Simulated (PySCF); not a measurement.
**C₅H₈F₂O₂: runs on many settings**

Which settings matter for C₅H₈F₂O₂ (`CCOCO/C(F)=C/F`)?

Computed with PySCF 2.14.0, with density-fitted response routines of our own, on a single molecule in the gas phase. Atoms count from 0, in the outputs and in this text.

## 1. The starting structure

17 atoms, charge 0, multiplicity 1; geometry from: GFN2-xTB.

Bonds of the start (Å): C0–C1 1.52, C1–O2 1.43, O2–C3 1.36, C3–O4 1.44, O4–C5 1.34, C5–F6 1.34, C5–C7 1.33, C7–F8 1.34, C0–H9 1.09, C0–H10 1.09, C0–H11 1.09, C1–H12 1.10, C1–H13 1.10, C3–H14 1.10, C3–H15 1.11, C7–H16 1.08.

## 2. NMR shieldings: PBE0/pcSseg-1

What the job is given:

```
{"job": {"kind": "nmr", "xc": "PBE0", "basis": "pcSseg-1"}, "charge": 0, "multiplicity": 1}
C     -3.093419    -0.302838    -0.062617
C     -1.676772     0.214356    -0.237215
O     -0.826107    -0.896327    -0.518932
C      0.449938    -0.560980    -0.857853
O      1.117320    -0.000393     0.286945
C      2.425929     0.240366     0.177769
F      2.934297     0.127943    -1.062369
C      3.183239     0.588211     1.212572
F      4.490224     0.865161     1.068411
H     -3.421081    -0.803669    -0.969179
H     -3.763004     0.525071     0.152067
H     -3.127464    -1.014124     0.757070
H     -1.331682     0.716071     0.674707
H     -1.623997     0.929038    -1.071763
H      0.956698    -1.483138    -1.167980
H      0.485193     0.183210    -1.676293
H      2.813690     0.684072     2.217541
```

With the program's defaults for keys left out, this is: GIAO PBE0/pcSseg-1 NMR shielding, non-relativistic, gas phase.

Launch:

```sh
OMP_NUM_THREADS=1 python probes_run.py task.json out
```

The driver reads the jobs from task.json and runs them one after another.

The program printed:

```text
coarse grid: 14736 points
cycle   1  E = -544.5585414361  dE =  1.361e+00  |g| = 8.922e-01  |ddm| = 3.563e+00
cycle   2  E = -544.4204222442  dE =  1.381e-01  |g| = 1.277e+00  |ddm| = 1.396e+00
cycle   3  E = -544.6928500394  dE = -2.724e-01  |g| = 9.780e-02  |ddm| = 9.166e-01
cycle   4  E = -544.6941623517  dE = -1.312e-03  |g| = 5.172e-02  |ddm| = 9.561e-02
cycle   5  E = -544.6946392607  dE = -4.769e-04  |g| = 1.340e-02  |ddm| = 4.261e-02
cycle   6  E = -544.6946672705  dE = -2.801e-05  |g| = 5.351e-03  |ddm| = 1.183e-02
cycle   7  E = -544.6946734732  dE = -6.203e-06  |g| = 7.455e-04  |ddm| = 4.156e-03
final grid: 144640 points
cycle   8  E = -544.7825664961  dE = -3.918e-05  |g| = 1.410e-02  |ddm| = 2.462e-02
cycle   9  E = -544.7825305598  dE =  3.594e-05  |g| = 2.023e-02  |ddm| = 1.864e-02
cycle  10  E = -544.7826022843  dE = -7.172e-05  |g| = 1.507e-03  |ddm| = 1.156e-02
cycle  11  E = -544.7826028077  dE = -5.235e-07  |g| = 3.216e-04  |ddm| = 1.439e-03
cycle  12  E = -544.7826028227  dE = -1.491e-08  |g| = 1.843e-04  |ddm| = 3.747e-04
cycle  13  E = -544.7826028293  dE = -6.662e-09  |g| = 2.952e-05  |ddm| = 1.540e-04
cycle  14  E = -544.7826028295  dE = -1.685e-10  |g| = 8.055e-06  |ddm| = 2.665e-05
converged SCF energy = -544.7826028295

GIAO shielding tensors (ppm)
atom      isotropic    diamagn.    paramagn.     s11        s22        s33       span
  0 C      169.643     246.282     -76.639    154.650    168.526    185.754     31.104
  1 C      116.576     247.786    -131.210     79.085    104.773    165.870     86.785
  2 O      256.850     397.585    -140.735    219.387    264.364    286.798     67.411
  3 C       89.895     242.490    -152.594     66.040     89.352    114.295     48.255
  4 O      218.573     403.773    -185.199    169.906    203.559    282.255    112.348
  5 C       21.404     250.276    -228.872    -47.978     44.481     67.707    115.685
  6 F      294.800     473.814    -179.014    259.492    285.840    339.069     79.577
  7 C       59.332     251.516    -192.184      3.658     82.996     91.341     87.683
  8 F      396.994     459.890     -62.896    327.740    400.011    463.229    135.489
  9 H       30.226      28.198       2.028     26.331     28.337     36.009      9.677
 10 H       30.652      27.406       3.247     26.650     27.823     37.484     10.834
 11 H       30.192      29.228       0.963     26.119     28.584     35.872      9.753
 12 H       27.430      33.126      -5.697     21.898     29.376     31.015      9.116
 13 H       28.361      31.796      -3.435     24.394     28.497     32.191      7.797
 14 H       26.042      29.475      -3.433     20.743     27.892     29.492      8.749
 15 H       26.269      31.239      -4.970     21.085     28.430     29.291      8.207
 16 H       25.073      30.926      -5.853     22.343     23.387     29.487      7.144
```

Wall time 25 s (1 thread of Arm Neoverse V2, shared host); peak memory 0.78 GiB.

The references, computed at this level on geometries of the same kind, shield at (ppm): ¹H TMS 31.72, ¹³C TMS 186.9, ¹⁹F CFCl3 170.9, ¹⁷O H2O 336.1. Their shielding less the atom's gives the shift. The references are single molecules in the gas phase, so shifts against H2O, NH3, PH3, H3PO4 or CFCl3 are not on the usual liquid scales and can be off by tens of ppm. Atoms listed in one row are averaged.

```csv
atoms,environment,σ (ppm),δ (ppm),δ scaled to CDCl3
C5,alkene carbon bearing oxygen bonded to F,21.4,165.5,159.6
C7,β carbon of an enol-ether or enamine type C=C bonded to F,59.3,127.6,122.6
C3,sp3 carbon bearing two oxygens,89.9,97.0,92.8
C1,sp3 CH2 bonded to O,116.6,70.3,66.7
C0,methyl carbon,169.6,17.3,15.0
H16,hydrogen on a β carbon of an enol-ether or enamine type C=C bonded to F,25.07,6.64,6.37
"H14, H15",hydrogen on an sp3 carbon bearing two oxygens,26.16,5.56,5.35
"H12, H13",hydrogen on an sp3 CH2 bonded to O,27.90,3.82,3.71
"H9, H10, H11",hydrogen on a methyl carbon,30.36,1.36,1.39
O4,ether oxygen,218.6,117.5,–
O2,ether oxygen,256.8,79.2,–
F6,vinylic fluorine,294.8,-123.9,–
F8,vinylic fluorine,397.0,-226.0,–
```

The scaled column applies a straight-line fit of computed shieldings to shifts measured in CDCl3; 19F shifts take a fit of their own (root-mean-square error 0.16 ppm for H, 1.9 ppm for C).

Charges from the same density, by scheme (e):

```csv
atoms,Mulliken,IAO,Hirshfeld,ESP fit
C0,-0.28,-0.42,-0.12,-0.44
C1,-0.01,-0.05,0.01,0.43
O2,-0.49,-0.37,-0.13,-0.41
C3,0.30,0.14,0.07,0.19
O4,-0.49,-0.36,-0.12,-0.32
C5,0.42,0.41,0.13,0.37
F6,-0.28,-0.26,-0.07,-0.15
C7,0.17,0.02,-0.03,-0.26
F8,-0.28,-0.27,-0.10,-0.10
```

Mayer bond orders: C0–C1 1.08, C1–O2 0.88, O2–C3 1.06, C3–O4 0.81, O4–C5 1.05, C5–F6 0.95, C5–C7 1.74, C7–F8 0.95.

## 3. TDDFT and polarisability: PBE0/def2-SVPD

Settings changed since step 2:

```diff
@@ -1,2 +1,2 @@
-{"job": {"kind": "nmr", "xc": "PBE0", "basis": "pcSseg-1"}, "charge": 0, "multiplicity": 1}
+{"job": {"kind": "uv", "xc": "PBE0", "basis": "def2-SVPD", "nstates": 6, "ntriplets": 2}, "charge": 0, "multiplicity": 1}
 C     -3.093419    -0.302838    -0.062617
```

Method: TDDFT PBE0/def2-SVPD, vertical, gas phase, core orbitals frozen in the response.

The program printed:

```text
coarse grid: 14736 points
cycle   1  E = -544.2512327284  dE =  1.286e+00  |g| = 8.337e-01  |ddm| = 5.690e+00
cycle   2  E = -544.1160653163  dE =  1.352e-01  |g| = 1.208e+00  |ddm| = 2.080e+00
cycle   3  E = -544.3765620914  dE = -2.605e-01  |g| = 9.689e-02  |ddm| = 1.262e+00
cycle   4  E = -544.3779104073  dE = -1.348e-03  |g| = 5.012e-02  |ddm| = 1.446e-01
cycle   5  E = -544.3783816267  dE = -4.712e-04  |g| = 1.279e-02  |ddm| = 5.447e-02
cycle   6  E = -544.3784078092  dE = -2.618e-05  |g| = 5.410e-03  |ddm| = 1.869e-02
cycle   7  E = -544.3784144280  dE = -6.619e-06  |g| = 7.190e-04  |ddm| = 6.353e-03
final grid: 144640 points
cycle   8  E = -544.4657258050  dE = -4.017e-05  |g| = 1.314e-02  |ddm| = 1.136e-01
cycle   9  E = -544.4656921556  dE =  3.365e-05  |g| = 1.895e-02  |ddm| = 3.244e-02
cycle  10  E = -544.4657589033  dE = -6.675e-05  |g| = 1.472e-03  |ddm| = 1.812e-02
cycle  11  E = -544.4657594285  dE = -5.252e-07  |g| = 2.946e-04  |ddm| = 1.966e-03
cycle  12  E = -544.4657594419  dE = -1.338e-08  |g| = 1.709e-04  |ddm| = 4.680e-04
cycle  13  E = -544.4657594478  dE = -5.909e-09  |g| = 3.087e-05  |ddm| = 1.914e-04
cycle  14  E = -544.4657594480  dE = -1.967e-10  |g| = 8.902e-06  |ddm| = 4.706e-05
converged SCF energy = -544.4657594480

Static polarisability (au): isotropic 74.664, principal 58.011 68.470 97.510

Singlet excitations
state   eV       nm        f      main configurations
  1   5.7409    216.0   0.01541   H->L 0.83, H->L+2 0.09
  2   6.5268    190.0   0.00192   H->L+2 0.36, H->L+4 0.24, H->L 0.15
  3   6.9105    179.4   0.01928   H->L+3 0.67, H->L+4 0.17
  4   7.0144    176.8   0.09380   H->L+1 0.50, H->L+3 0.20, H->L+4 0.13
  5   7.1712    172.9   0.31582   H->L+2 0.47, H->L+1 0.22, H->L+5 0.14
  6   7.3824    167.9   0.01934   H->L+5 0.66, H->L+4 0.26

Triplet excitations (Tamm-Dancoff, eV): 4.3083 5.3955
```

It took 49 s on 1 thread of Arm Neoverse V2, shared host; peak memory 1 GiB.

The orbitals next to the gap, with their largest atomic shares:

```csv
orbital,eV,atoms
HOMO−3,-10.33,"C0 22 %, C1 18 %, O4 10 %"
HOMO−2,-9.61,"O2 34 %, C1 12 %, C3 12 %"
HOMO−1,-8.51,"O2 55 %, C1 14 %, H12 7 %"
HOMO,-6.67,"C7 32 %, C5 21 %, O4 20 %"
LUMO,0.42,"C5 19 %, C7 14 %, C3 12 %"
LUMO+1,0.83,"C5 22 %, C7 20 %, C0 9 %"
LUMO+2,0.88,"C7 16 %, C5 15 %, C0 13 %"
```

With each of the 6 states as a Gaussian band of 0.4 eV half-width at 1/e, the curve within the window shown has maxima at 215 nm (ε 630), 173 nm (ε 17,000) L/(mol cm). Beyond the last state computed it falls off for lack of states. The curve at chosen wavelengths:

| nm | ε (L/mol/cm) |
| --- | --- |
| 161 | 3196 |
| 164 | 6808 |
| 167 | 11430 |
| 170 | 15471 |
| 174 | 17188 |
| 177 | 15255 |
| 180 | 11660 |
| 183 | 7808 |
| 186 | 4658 |
| 189 | 2523 |
| 193 | 1012 |
| 196 | 528 |
| 199 | 348 |
| 202 | 333 |
| 205 | 399 |
| 208 | 492 |
| 212 | 594 |
| 215 | 625 |
| 218 | 609 |
| 221 | 552 |
| 224 | 467 |
| 227 | 371 |
| 231 | 250 |
| 234 | 175 |
| 237 | 117 |
| 240 | 74 |

Further results of this job:

```csv
property,computed
dipole moment (D),2.77
polarisability (Å³),11.06
HOMO–LUMO gap (eV),7.08
−ε(HOMO) (eV),6.67
```

## 4. Indirect couplings: KT3/IGLO-II

Settings changed since step 3:

```diff
@@ -1,2 +1,2 @@
-{"job": {"kind": "uv", "xc": "PBE0", "basis": "def2-SVPD", "nstates": 6, "ntriplets": 2}, "charge": 0, "multiplicity": 1}
+{"job": {"kind": "j", "xc": "KT3", "basis": "IGLO-II", "scf": {"conv": 1e-08, "aux": "def2-qzvpp-jkfit"}}, "charge": 0, "multiplicity": 1}
 C     -3.093419    -0.302838    -0.062617
```

Level: KT3/IGLO-II indirect spin-spin coupling, non-relativistic, gas phase.

The program printed:

```text
final grid: 144640 points
cycle   1  E = -552.8394442520  dE =  1.247e+00  |g| = 1.200e+00  |ddm| = 3.197e+00
cycle   2  E = -552.2139469202  dE =  6.255e-01  |g| = 2.221e+00  |ddm| = 2.734e+00
cycle   3  E = -553.0608094956  dE = -8.469e-01  |g| = 2.501e-01  |ddm| = 2.142e+00
cycle   4  E = -553.0714538117  dE = -1.064e-02  |g| = 1.173e-01  |ddm| = 2.547e-01
cycle   5  E = -553.0734959023  dE = -2.042e-03  |g| = 5.035e-02  |ddm| = 1.005e-01
cycle   6  E = -553.0739631409  dE = -4.672e-04  |g| = 1.745e-02  |ddm| = 4.582e-02
cycle   7  E = -553.0740327408  dE = -6.960e-05  |g| = 5.293e-03  |ddm| = 1.636e-02
cycle   8  E = -553.0740392663  dE = -6.526e-06  |g| = 1.268e-03  |ddm| = 4.708e-03
cycle   9  E = -553.0740395408  dE = -2.745e-07  |g| = 5.472e-04  |ddm| = 1.215e-03
cycle  10  E = -553.0740395917  dE = -5.089e-08  |g| = 1.635e-04  |ddm| = 4.605e-04
cycle  11  E = -553.0740395949  dE = -3.145e-09  |g| = 9.070e-05  |ddm| = 1.385e-04
converged SCF energy = -553.0740395949

Indirect spin-spin couplings (Hz)
  i      j    bonds     total        FC       PSO       DSO        SD
  0 C    6 F    6      0.179     0.167     0.163    -0.163     0.012
  0 C    9 H    1    131.472   130.006     0.796     0.670         -
  0 C   10 H    1    129.635   128.091     0.907     0.636         -
  0 C   11 H    1    132.070   130.615     0.785     0.670         -
  0 C   12 H    2     -2.140    -2.019     0.052    -0.173         -
  0 C   13 H    2     -2.882    -2.756     0.055    -0.180         -
  0 C   15 H    4     -0.398    -0.378     0.208    -0.228         -
  1 C    9 H    2     -8.248    -8.117    -0.014    -0.117         -
  1 C   10 H    2      1.173     1.180     0.099    -0.106         -
  1 C   11 H    2     -8.210    -8.095    -0.005    -0.110         -
  1 C   12 H    1    150.717   150.027    -0.369     1.059         -
  1 C   13 H    1    141.581   140.828    -0.300     1.053         -
  1 C   14 H    3     12.437    12.517     0.481    -0.561         -
  1 C   15 H    3      5.760     5.750    -0.103     0.113         -
  2 O    6 F    4      1.098     0.967     0.050     0.122    -0.041
  2 O    8 F    5     -0.284     0.124    -0.267     0.115    -0.256
  2 O    9 H    3     -1.602    -1.525    -0.010    -0.067         -
  2 O   10 H    3    -15.448   -15.510    -0.166     0.228         -
  2 O   11 H    3     -1.968    -1.849    -0.047    -0.073         -
  2 O   12 H    2     -2.647    -2.252    -0.450     0.055         -
  2 O   13 H    2     -1.991    -1.537    -0.524     0.070         -
  2 O   14 H    2    -17.932   -18.050     0.105     0.013         -
  2 O   15 H    2     -1.088    -1.231     0.050     0.093         -
  3 C    6 F    3     21.181    21.163    -0.660     0.266     0.411
  3 C    8 F    4     -1.478    -1.423     0.208    -0.246    -0.017
  3 C    9 H    4     -0.471    -0.440     0.201    -0.232         -
  3 C   10 H    4      1.279     1.303     0.307    -0.330         -
  3 C   11 H    4     -0.515    -0.506     0.278    -0.287         -
  3 C   12 H    3      1.528     1.642    -0.107    -0.007         -
  3 C   13 H    3      2.600     2.686    -0.233     0.147         -
  3 C   14 H    1    174.833   174.398    -0.868     1.304         -
  3 C   15 H    1    171.368   170.915    -0.891     1.343         -
  4 O    6 F    2     23.731    14.561    10.867     0.058    -1.756
  4 O    8 F    3     11.139     4.224    10.404     0.185    -3.674
  4 O    9 H    5     -0.391    -0.393    -0.107     0.108         -
  4 O   12 H    4     -0.183    -0.119     0.220    -0.284         -
  4 O   13 H    4     -0.613    -0.571    -0.025    -0.016         -
  4 O   14 H    2     -3.252    -3.072    -0.197     0.016         -
  4 O   15 H    2     -6.634    -6.470    -0.150    -0.013         -
  4 O   16 H    3      0.305     0.396    -0.022    -0.069         -
  5 C    6 F    1   -433.596  -428.592    -8.247     1.188     2.055
  5 C    8 F    2     17.798    17.124   -12.810    -0.017    13.501
  5 C   14 H    3      0.553     0.613    -0.191     0.132         -
  5 C   15 H    3     -0.148    -0.076    -0.135     0.063         -
  5 C   16 H    2     24.543    25.568    -0.872    -0.152         -
  6 F    7 C    2     14.446    23.186   -18.264    -0.113     9.637
  6 F    8 F    3     27.976    -3.435    -6.027    -0.021    37.459
  6 F   12 H    6      0.183     0.066     0.698    -0.631     0.050
  6 F   14 H    4      1.500     1.342    -0.705     1.065    -0.202
  6 F   15 H    4      0.342     0.497    -1.165     1.202    -0.192
  6 F   16 H    3     14.967    20.827    -3.682    -2.280     0.103
  7 C    8 F    1   -372.133  -389.992    13.198     0.827     3.835
  7 C   15 H    4      0.604     0.640     0.241    -0.276         -
  7 C   16 H    1    217.721   217.329    -0.819     1.211         -
  8 F   14 H    5      0.181     0.388     0.713    -0.788    -0.133
  8 F   15 H    5      0.725     1.051     0.750    -0.869    -0.207
  8 F   16 H    2     77.084    68.303    12.385    -1.655    -1.949
  9 H   10 H    2    -17.062   -16.992     2.676    -2.747         -
  9 H   11 H    2    -15.709   -15.661     2.528    -2.576         -
  9 H   12 H    3     15.720    15.943     2.564    -2.786         -
  9 H   13 H    3      5.371     5.494     0.254    -0.378         -
 10 H   11 H    2    -17.325   -17.256     2.678    -2.746         -
 10 H   12 H    3      2.191     2.288     0.275    -0.372         -
 10 H   13 H    3      2.191     2.303     0.292    -0.404         -
 10 H   14 H    5      0.340     0.437     1.273    -1.370         -
 10 H   15 H    5     -0.322    -0.244     0.780    -0.858         -
 11 H   12 H    3      5.261     5.374     0.218    -0.331         -
 11 H   13 H    3     15.329    15.560     2.571    -2.803         -
 11 H   14 H    5     -0.154    -0.072     0.808    -0.889         -
 12 H   13 H    2    -11.083   -11.016     1.690    -1.757         -
 12 H   14 H    4     -1.279    -1.083     1.759    -1.955         -
 13 H   14 H    4     -1.119    -0.954     1.448    -1.613         -
 14 H   15 H    2     -7.045    -7.025     1.417    -1.437         -
 14 H   16 H    5     -0.571    -0.436     0.925    -1.060         -
 15 H   16 H    5     -0.447    -0.308     1.093    -1.232         -
```

It took 37 s on 1 thread of Arm Neoverse V2, shared host; peak memory 0.7 GiB.

Couplings of 1 Hz or more over one to four bonds, nine at most for each number, with means over like pairs (isotopes 13C, 19F, 1H, 17O):

```csv
pair,bonds,J (Hz),Fermi contact (Hz),dihedral (°)
C5–F6,1,-433.6,-428.6,–
C7–F8,1,-372.1,-390.0,–
C7–H16,1,217.7,217.3,–
C3–H14,1,173.1,172.7,–
C1–H12,1,146.1,145.4,–
C0–H9,1,131.1,129.6,–
F8–H16,2,77.1,68.3,–
C5–H16,2,24.5,25.6,–
O4–F6,2,23.7,14.6,–
C5–F8,2,17.8,17.1,–
H9–H10,2,-16.7,-16.6,–
F6–C7,2,14.4,23.2,–
H12–H13,2,-11.1,-11.0,–
O2–H14,2,-9.5,-9.6,–
H14–H15,2,-7.0,-7.0,–
F6–F8,3,28.0,-3.4,1
C3–F6,3,21.2,21.2,10
F6–H16,3,15.0,20.8,-180
O4–F8,3,11.1,4.2,-178
C1–H14,3,9.1,9.1,–
H9–H12,3,7.7,7.8,–
O2–H9,3,-6.3,-6.3,–
C3–H12,3,2.1,2.2,–
C3–F8,4,-1.5,-1.4,–
O2–F6,4,1.1,1.0,–
```

Means hide unlike values in this fixed geometry: O2–H14 from -17.9 to -1.1 Hz; C1–H14 from 5.8 to 12.4 Hz; H9–H12 from 2.2 to 15.7 Hz. They hold only if the pairs exchange fast.

The spin-dipole term was solved for some atoms only; pairs without it lack that part.

The response was solved for the nuclei of F, H alone, so couplings that need other nuclei can be missing.

Quadrupole couplings from the field gradients of the same density:

```csv
atom,isotope,eQq/h (MHz),η
O4,17O,-11.4,0.85
O2,17O,-11.3,0.95
```

Joined with the shifts from before (PBE0/pcSseg-1, unscaled), the couplings predict the line list below for 500 MHz.

¹H NMR δ 6.64 (dd, J = 77.1, 15.0 Hz, 1H), 5.56 (s, 2H), 3.82 (q, J = 7.7 Hz, 2H), 1.36 (t, J = 7.7 Hz, 3H). The letters are first-order; like nuclei with unlike couplings give more lines.

[end of part 1 of 2]
